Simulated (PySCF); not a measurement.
# C₆H₁₈In₂Te₂: NMR shieldings

What do calculations give for the NMR shieldings of C₆H₁₈In₂Te₂?

Programs: PySCF 2.14.0, with routines of our own; each step states its level. All values are computed. Atoms count from 0.

## (1) The starting structure

28 atoms, charge 0, multiplicity 1; geometry from: GFN2-xTB.

## (2) NMR shieldings: PBE/x2c-SVPall-2c, spin-free

The job: settings as JSON, then the geometry in Å.

```
{"job": {"kind": "hnmr", "xc": "PBE", "basis": "x2c-SVPall-2c", "rel": "sf"}, "charge": 0, "multiplicity": 1}
In     0.889460    -1.273180    -0.999610
C      0.676610    -3.459390    -0.660030
C      2.064610    -0.173860    -2.537570
Te    -1.842060    -0.242120    -1.090620
C     -1.218670     1.302410    -2.482590
In    -0.706440     1.293610     1.116360
C     -1.986240     0.825300     2.871620
C     -0.059080     3.259140     0.296130
Te     1.775640    -0.179190     1.556100
C      0.521280    -1.710570     2.459530
H      1.555190    -3.858690    -0.152960
H      0.596060    -3.937630    -1.635950
H     -0.214980    -3.701570    -0.081000
H      1.566000    -0.178160    -3.506930
H      2.263280     0.856510    -2.238600
H      3.018280    -0.692430    -2.639650
H     -0.229460     1.664960    -2.220060
H     -1.926550     2.122870    -2.443930
H     -1.198550     0.890930    -3.485530
H     -2.806300     1.542730     2.881720
H     -1.424610     0.931800     3.799650
H     -2.406000    -0.179470     2.818270
H     -0.863810     3.754170    -0.247430
H      0.215720     3.883420     1.146850
H      0.810440     3.163110    -0.355850
H      0.293750    -1.435150     3.483210
H      1.045990    -2.659440     2.448820
H     -0.409580    -1.810120     1.900040
```

Level: PBE/x2c-SVPall-2c GIAO NMR shielding, spin-free X2C, Gaussian nuclei, gas phase.

Run with:

```sh
$ OMP_NUM_THREADS=2 python heavy_run.py task.json out
```

This one command runs all jobs of the session in turn.

The program printed:

```text
spin-free SCF
coarse grid: 107800 points
cycle   1  E = -25583.9465526118  dE = -3.078e-01  |g| = 9.566e-01  |ddm| = 6.106e+00
cycle   2  E = -25583.3755015900  dE =  5.711e-01  |g| = 1.629e+00  |ddm| = 3.482e+00
cycle   3  E = -25584.1907933375  dE = -8.153e-01  |g| = 2.029e-01  |ddm| = 2.560e+00
cycle   4  E = -25584.2029640643  dE = -1.217e-02  |g| = 6.879e-02  |ddm| = 5.817e-01
cycle   5  E = -25584.2041145826  dE = -1.151e-03  |g| = 3.074e-02  |ddm| = 1.511e-01
cycle   6  E = -25584.2043714065  dE = -2.568e-04  |g| = 6.996e-03  |ddm| = 4.866e-02
cycle   7  E = -25584.2043843760  dE = -1.297e-05  |g| = 2.242e-03  |ddm| = 1.065e-02
cycle   8  E = -25584.2043857453  dE = -1.369e-06  |g| = 8.416e-04  |ddm| = 4.292e-03
final grid: 220120 points
cycle   9  E = -25584.2066257148  dE =  2.432e-07  |g| = 1.930e-03  |ddm| = 8.520e-03
cycle  10  E = -25584.2066197536  dE =  5.961e-06  |g| = 4.679e-03  |ddm| = 9.220e-03
cycle  11  E = -25584.2066269329  dE = -7.179e-06  |g| = 2.289e-04  |ddm| = 6.503e-03
cycle  12  E = -25584.2066269501  dE = -1.720e-08  |g| = 6.582e-05  |ddm| = 4.872e-04
cycle  13  E = -25584.2066269514  dE = -1.244e-09  |g| = 1.128e-05  |ddm| = 1.212e-04
converged SCF energy = -25584.2066269514
check of the scalar solution
cycle   1  E = -25584.2066269510  dE = -2.558e+04  |FDS-SDF| = 1.128e-05
cycle   2  E = -25584.2066269511  dE = -7.640e-11  |FDS-SDF| = 2.097e-05
converged, E = -25584.2066269511

Field gradients (au) and densities at the nuclei (bohr^-3)
atom        Vxx        Vyy        Vzz        centre      nuclear mean
  0 In     1.1513     1.8497    -3.0010     140227.713     140022.593
  1 C     -0.0016    -0.0066     0.0082        113.849        113.849
  2 C     -0.0016    -0.0063     0.0079        113.844        113.844
  3 Te    -2.0678    -3.3870     5.4548     181765.450     181407.302
  4 C     -0.1055    -0.1136     0.2191        113.916        113.916
  5 In     1.1525     1.8501    -3.0026     140227.716     140022.596
  6 C     -0.0021    -0.0065     0.0086        113.849        113.849
  7 C     -0.0018    -0.0062     0.0080        113.844        113.843
  8 Te    -2.1755    -3.4254     5.6009     181765.547     181407.399
  9 C     -0.0962    -0.1150     0.2112        113.916        113.916
 10 H     -0.1571    -0.1694     0.3265          0.365          0.365
 11 H     -0.1581    -0.1687     0.3268          0.366          0.366
 12 H     -0.1574    -0.1689     0.3264          0.365          0.365
 13 H     -0.1573    -0.1696     0.3269          0.366          0.366
 14 H     -0.1562    -0.1687     0.3249          0.365          0.365
 15 H     -0.1573    -0.1681     0.3254          0.366          0.366
 16 H     -0.1584    -0.1653     0.3236          0.367          0.367
 17 H     -0.1621    -0.1667     0.3289          0.369          0.369
 18 H     -0.1622    -0.1668     0.3290          0.369          0.369
 19 H     -0.1582    -0.1688     0.3270          0.366          0.366
 20 H     -0.1573    -0.1696     0.3269          0.366          0.366
 21 H     -0.1576    -0.1690     0.3266          0.366          0.366
 22 H     -0.1574    -0.1696     0.3271          0.366          0.366
 23 H     -0.1573    -0.1680     0.3253          0.366          0.366
 24 H     -0.1563    -0.1688     0.3251          0.365          0.365
 25 H     -0.1623    -0.1664     0.3287          0.369          0.369
 26 H     -0.1622    -0.1663     0.3284          0.369          0.369
 27 H     -0.1540    -0.1621     0.3162          0.367          0.367
without picture change
  0 In                          -3.2331                    248051.182
  3 Te                           5.8530                    336190.869
  5 In                          -3.2351                    248051.187
  8 Te                           6.0088                    336191.050

Core orbital energies (eV)
atom   shell        mean    spread
  0 In 1s       -27697.176   0.000
  0 In 2s        -4145.574   0.000
  0 In 3s         -786.227   0.000
  0 In 4s         -119.174   0.000
  0 In 2p        -3724.090   0.036
  0 In 3p         -647.740   0.128
  0 In 4p          -77.835   0.198
  0 In 3d         -431.374   0.106
  0 In 4d          -18.353   0.195
  3 Te 1s       -31559.686   0.000
  3 Te 2s        -4838.744   0.000
  3 Te 3s         -963.041   0.000
  3 Te 4s         -163.854   0.000
  3 Te 5s          -15.712   0.000
  3 Te 2p        -4348.291   0.031
  3 Te 3p         -803.072   0.083
  3 Te 4p         -114.152   0.224
  3 Te 3d         -559.157   0.073
  3 Te 4d          -41.235   0.262
  5 In 1s       -27697.177   0.000
  5 In 2s        -4145.574   0.000
  5 In 3s         -786.227   0.000
  5 In 4s         -119.175   0.000
  5 In 2p        -3724.091   0.036
  5 In 3p         -647.744   0.127
  5 In 4p          -77.836   0.198
  5 In 3d         -431.375   0.106
  5 In 4d          -18.354   0.195
  8 Te 1s       -31559.609   0.000
  8 Te 2s        -4838.667   0.000
  8 Te 3s         -962.964   0.000
  8 Te 4s         -163.777   0.000
  8 Te 5s          -15.632   0.000
  8 Te 2p        -4348.214   0.031
  8 Te 3p         -802.995   0.085
  8 Te 4p         -114.075   0.228
  8 Te 3d         -559.080   0.075
  8 Te 4d          -41.158   0.267

Shielding tensors (ppm)
atom      isotropic    diamagn.    paramagn.     s11        s22        s33       span
  0 In     2755.18     5003.33    -2248.15    2519.38    2644.25    3101.91     582.53
  1 C       187.95      247.23      -59.28     170.68     187.32     205.85      35.16
  2 C       189.93      247.37      -57.43     178.48     187.95     203.37      24.89
  3 Te     3597.83     5423.60    -1825.77    3198.80    3259.89    4334.79    1136.00
  4 C       189.35      248.36      -59.01     183.53     185.70     198.82      15.29
  5 In     2756.02     5003.32    -2247.30    2520.23    2644.09    3103.75     583.52
  6 C       187.95      247.21      -59.26     170.60     187.29     205.97      35.37
  7 C       189.90      247.42      -57.52     178.74     187.66     203.31      24.56
  8 Te     3608.25     5423.40    -1815.15    3120.25    3368.61    4335.90    1215.66
  9 C       186.31      248.76      -62.45     179.34     184.62     194.96      15.62
 10 H        31.46       30.59        0.88      25.30      28.37      40.73      15.43
 11 H        31.19       29.59        1.59      25.02      27.38      41.16      16.14
 12 H        31.02       32.39       -1.37      25.57      29.95      37.53      11.97
 13 H        31.30       31.00        0.30      24.96      28.56      40.38      15.42
 14 H        31.08       33.05       -1.97      25.39      30.47      37.37      11.98
 15 H        31.18       29.70        1.48      25.06      27.40      41.08      16.02
 16 H        29.93       35.87       -5.93      24.22      29.84      35.74      11.52
 17 H        30.41       31.21       -0.80      23.90      25.89      41.44      17.54
 18 H        30.42       31.10       -0.67      23.90      25.79      41.58      17.67
 19 H        31.19       29.58        1.61      25.02      27.38      41.17      16.15
 20 H        31.47       30.59        0.88      25.29      28.38      40.74      15.45
 21 H        31.02       32.37       -1.35      25.57      29.95      37.54      11.97
 22 H        31.30       30.97        0.33      25.01      28.40      40.50      15.49
 23 H        31.18       29.76        1.43      25.10      27.42      41.03      15.94
 24 H        31.07       33.14       -2.06      25.40      30.54      37.29      11.89
 25 H        30.24       31.52       -1.28      23.86      26.04      40.84      16.98
 26 H        30.24       31.60       -1.36      23.80      26.15      40.76      16.95
 27 H        30.20       36.45       -6.24      24.92      30.75      34.94      10.02
```

Wall time 5.3 min (2 threads of Arm Neoverse N1, shared host); peak memory 2.6 GiB.

## (3) Results

```
                                         quantity                                                                                                           value
shieldings (step 2, PBE/x2c-SVPall-2c, spin-free)  In0 2755.2, C1 187.9, C2 189.9, Te3 3597.8, C4 189.4, In5 2756.0, C6 188.0, C7 189.9, Te8 3608.3, C9 186.3 ppm
```

In step 2, Te8 has the widest tensor, 1216 ppm. The geometry comes from tight binding, which is rough for metal atoms, and these values hang on it.
